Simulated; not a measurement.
# GeTe (SMILES [Ge][Te]): levels of theory compared

We compute a comparison of 6 runs (CAM-B3LYP/STO-3G, HSE06/STO-3G, SVWN5/STO-3G, revPBE/STO-3G, CCSD/STO-3G, UCCSD(T)/STO-3G) of GeTe. 

Program for the calculation: unnamed code.

73 further runs of the same task are left out: 41 that didn't finish, 32 set aside as unsound or not needed.

### Step 1. The structure to begin with

GeTe has 2 atoms, charge 0, and is taken as a singlet. SMILES: `[Ge][Te]`. The Te2–Ge1 distance was set to 2.925 Å, away from the relaxed value.

Bond lengths: Ge1–Te2 2.925 Å.

### Step 2. A single-point energy at CAM-B3LYP/STO-3G (run 1)

Input file job.yaml:

```yaml
crystal:
  periodic: [false, false, false]
  atoms:
    - {symbol: Ge, position_ang: [0.000000, 0.000000, -0.585035]}
    - {symbol: Te, position_ang: [0.000000, 0.000000, 2.340165]}
basis:
  gaussian:
    orbitals: STO-3G
hamiltonian:
  xc: {name: CAM-B3LYP}
accuracy: high
```

Launch:

```
$ dft run job.yaml --threads 1 --pin off --max-ram 2610MiB --events-out events.jsonl --progress --plain --runs-dir runs
```

Log:

```text
Warning: RAYON_NUM_THREADS=1 ignored (pool sized by the plan → 1); use --threads N
Functional definition: CAM-B3LYP
  name "CAM-B3LYP"
  parameter alpha = 0.19
  parameter beta = 0.46
  parameter omega = 0.33/bohr
  parameter ac = 0.81
  exchange = (1 - alpha - beta)*b88_x + beta*b88_x_sr(omega) + alpha*exact_x + beta*exact_x_lr(omega)
  correlation = (1 - ac)*vwn5_c + ac*lyp_c
546 factors; integrals over basis functions are off by at most 5.3e-9 eV
127 factors; integrals over basis functions are off by at most 1.3e-9 eV
mean field evaluation 1: about -234075.3500 eV, gradient 2.5e1 eV
mean field evaluation 2: about -234000.7442 eV, gradient 7.4e1 eV
mean field evaluation 4: about -234081.1867 eV, gradient 1.7e1 eV
mean field evaluation 8: about -234081.2612 eV, gradient 1.7e1 eV
mean field evaluation 16: about -234083.4113 eV, gradient 2.6e-8 eV
mean field evaluation 32: about -234083.3958 eV, gradient 4.6e-1 eV
mean field -234083.41129753 eV, -8602.4066977493 hartree, gradient 4.0e-8 eV, S^2 0.000000; 3 other end points of the search recorded, 0 dependent functions left out
reference -234083.41131118 eV, -8602.4066982511 hartree; 42, 42 occupied and 3, 3 virtual orbitals, 546 factors
Total energy: -234083.41131118 eV, -8602.4066982511 hartree
```

Run time: 3.6 s. Hardware: 1 thread of Arm Neoverse V1, shared host; peak memory 0.13 GiB.

### Step 3. A single-point energy at HSE06/STO-3G (run 2)

Input file in.yaml:

```yaml
crystal:
  periodic: [false, false, false]
  atoms:
    - symbol: Ge
      position_ang: [0.000000, 0.000000, -0.585035]
    - symbol: Te
      position_ang: [0.000000, 0.000000, 2.340165]
basis:
  gaussian:
    orbitals: STO-3G
total_charge: 0
accuracy: high
hamiltonian:
  xc: hse06
```

Launch:

```
$ dft run in.yaml --threads 1 --pin off --max-ram 2610MiB --events-out events.jsonl --progress --plain --runs-dir runs
```

Log:

```text
Warning: RAYON_NUM_THREADS=1 ignored (pool sized by the plan → 1); use --threads N
Functional definition: HSE06
  name "HSE06"
  parameter a = 0.25
  parameter omega = 0.11/bohr
  exchange = pbe_x - a*pbe_x_sr(omega) + a*exact_x_sr(omega)
  correlation = pbe_c
546 factors; integrals over basis functions are off by at most 5.3e-9 eV
48 factors; integrals over basis functions are off by at most 8.9e-10 eV
mean field evaluation 1: about -234055.8942 eV, gradient 2.8e1 eV
mean field evaluation 2: about -233968.2023 eV, gradient 6.1e1 eV
mean field evaluation 4: about -234057.3066 eV, gradient 2.5e1 eV
mean field evaluation 8: about -234057.3127 eV, gradient 2.5e1 eV
mean field evaluation 16: about -234064.4934 eV, gradient 1.5e-7 eV
mean field -234064.49339956 eV, -8601.7114778217 hartree, gradient 2.2e-8 eV, S^2 0.000000; 4 other end points of the search recorded, 0 dependent functions left out
reference -234064.49340135 eV, -8601.7114778877 hartree; 42, 42 occupied and 3, 3 virtual orbitals, 546 factors
Total energy: -234064.49340135 eV, -8601.7114778877 hartree
```

Run time: 3.9 s. Hardware: 1 thread of Arm Neoverse V1, shared host; peak memory 0.13 GiB.

Run 3 isn't shown in full; the table further down has it.

### Step 4. The energy at revPBE/STO-3G (run 4)

Input file molecule.yaml:

```yaml
crystal:
  periodic: [false, false, false]
  atoms:
    - symbol: Ge
      position_ang: [0.000000, 0.000000, -0.585035]
    - symbol: Te
      position_ang: [0.000000, 0.000000, 2.340165]
basis:
  gaussian:
    orbitals: STO-3G
hamiltonian:
  xc: {name: revPBE}
accuracy: high
```

Launch:

```
$ dft run molecule.yaml --threads 1 --pin off --max-ram 2610MiB --events-out events.jsonl --progress --plain --runs-dir runs
```

Log:

```text
Warning: RAYON_NUM_THREADS=1 ignored (pool sized by the plan → 1); use --threads N
Functional definition: revPBE
  name "revPBE"
  parameter kappa = 1.245
  parameter beta = 0.06672455060314922
  exchange = pbe_x(kappa = kappa, mu = beta*pi^2/3)
  correlation = pbe_c(beta = beta)
546 factors; integrals over basis functions are off by at most 5.3e-9 eV
mean field evaluation 1: about -233651.4549 eV, gradient 7.3e1 eV
mean field evaluation 2: about -233949.6724 eV, gradient 3.5e1 eV
mean field evaluation 4: about -234050.9987 eV, gradient 2.6e1 eV
mean field evaluation 8: about -234050.9980 eV, gradient 2.6e1 eV
mean field evaluation 16: about -234062.7115 eV, gradient 1.1e-1 eV
mean field evaluation 32: about -234062.7463 eV, gradient 2.0e-2 eV
mean field evaluation 64: about -234062.7534 eV, gradient 7.2e-7 eV
mean field evaluation 96: about -234062.7450 eV, gradient 1.2e-1 eV
mean field evaluation 128: about -234062.7105 eV, gradient 1.8e0 eV
mean field evaluation 160: about -233886.5818 eV, gradient 1.0e2 eV
mean field evaluation 192: about -234056.9467 eV, gradient 1.2e0 eV
mean field evaluation 224: about -234062.7451 eV, gradient 6.4e-2 eV
mean field evaluation 256: about -234062.7461 eV, gradient 3.0e-1 eV
mean field evaluation 288: about -234057.6157 eV, gradient 3.9e0 eV
mean field evaluation 320: about -233895.2430 eV, gradient 1.2e2 eV
mean field evaluation 352: about -234062.7534 eV, gradient 1.4e-8 eV
mean field -234062.75342573 eV, -8601.6475349631 hartree, gradient 1.4e-8 eV, S^2 0.000000; 11 other end points of the search recorded, 0 dependent functions left out
reference -234062.75342799 eV, -8601.6475350460 hartree; 42, 42 occupied and 3, 3 virtual orbitals, 546 factors
Total energy: -234062.75342799 eV, -8601.6475350460 hartree
```

Run time: 23 s. Hardware: 1 thread of Arm Neoverse V1, shared host; peak memory 0.1 GiB.

Run 5 isn't shown in full; the table further down has it.

### Step 5. A single-point energy at UCCSD(T)/STO-3G (run 6)

Input file input.yaml:

```yaml
crystal:
  periodic: [false, false, false]
  atoms:
    - symbol: Ge
      position_ang: [0.000000, 0.000000, -0.585035]
    - symbol: Te
      position_ang: [0.000000, 0.000000, 2.340165]
basis:
  gaussian:
    orbitals: STO-3G
total_charge: 0
magnetization:
  spin_polarized: true
correlation:
  method: ccsd_t
  frozen_orbitals: {Ge: 9, Te: 18}
accuracy: high
scf:
  omitted_lower_state_checks: [cluster_reference, increment]
```

Launch:

```
$ dft run input.yaml --threads 1 --pin off --max-ram 2610MiB --events-out events.jsonl --progress --plain --runs-dir runs
```

Log:

```text
Warning: RAYON_NUM_THREADS=1 ignored (pool sized by the plan → 1); use --threads N
[... 21 lines left out ...]
27 core orbitals not correlated: weight in the atoms' cores, before any rotation towards them, 1.000 or more for the frozen orbitals, at most 0.000 for the correlated occupied ones
[... 52 lines left out ...]
Total energy: -233987.72494749 eV, -8598.8902892438 hartree
Checks for a lower state left out: cluster_reference, increment
```

Run time: 12 s. Hardware: 1 thread of Arm Neoverse V1, shared host; peak memory 0.14 GiB.

### Step 6. The series

| run | level | frozen core orbitals | energy (Eh) | wall time |
| --- | --- | --- | --- | --- |
| 1 | CAM-B3LYP/STO-3G | – | -8602.406698 | 3.6 s |
| 2 | HSE06/STO-3G | – | -8601.711478 | 3.9 s |
| 3 | SVWN5/STO-3G | – | -8592.833159 | 11 s |
| 4 | revPBE/STO-3G | – | -8601.647535 | 23 s |
| 5 | CCSD/STO-3G | 27 | -8598.868447 | 2 s |
| 6 | UCCSD(T)/STO-3G | 27 | -8598.890289 | 12 s |

### Step 7. Outcome

| quantity | value |
| --- | --- |
| run 6: total energy | -8598.89029 Eh |
| run 6: correlation energy (27 core orbitals frozen) | -61.7 mEh |
| run 6: (T) correction | -4.77 mEh |
| run 6: ⟨S²⟩ of the reference determinant | 1.020 |
| run 6: T1 diagnostic | 0.091 |

What this shows: Totals of different functionals can't be ranked against each other. In run 5 the T1 diagnostic is large, so a single reference may not serve. In run 5 the log says that unrestricted orbitals would lower the reference, so the values rest on an unstable closed-shell determinant (other closed-shell runs at this shape may share the fault). In runs 1, 2, 3, 4, 5, 6 the basis is minimal, so the values are rough. In runs 1, 2, 3, 4, 5, 6 relativity is left out where basis or elements ask for it. Spin contamination of the reference: run 6 ⟨S²⟩ = 1.02. Where it is this large, the reference is a mixture of spin states, and values that rest on it are in doubt. All runs together took 55 s, the longest 23 s.
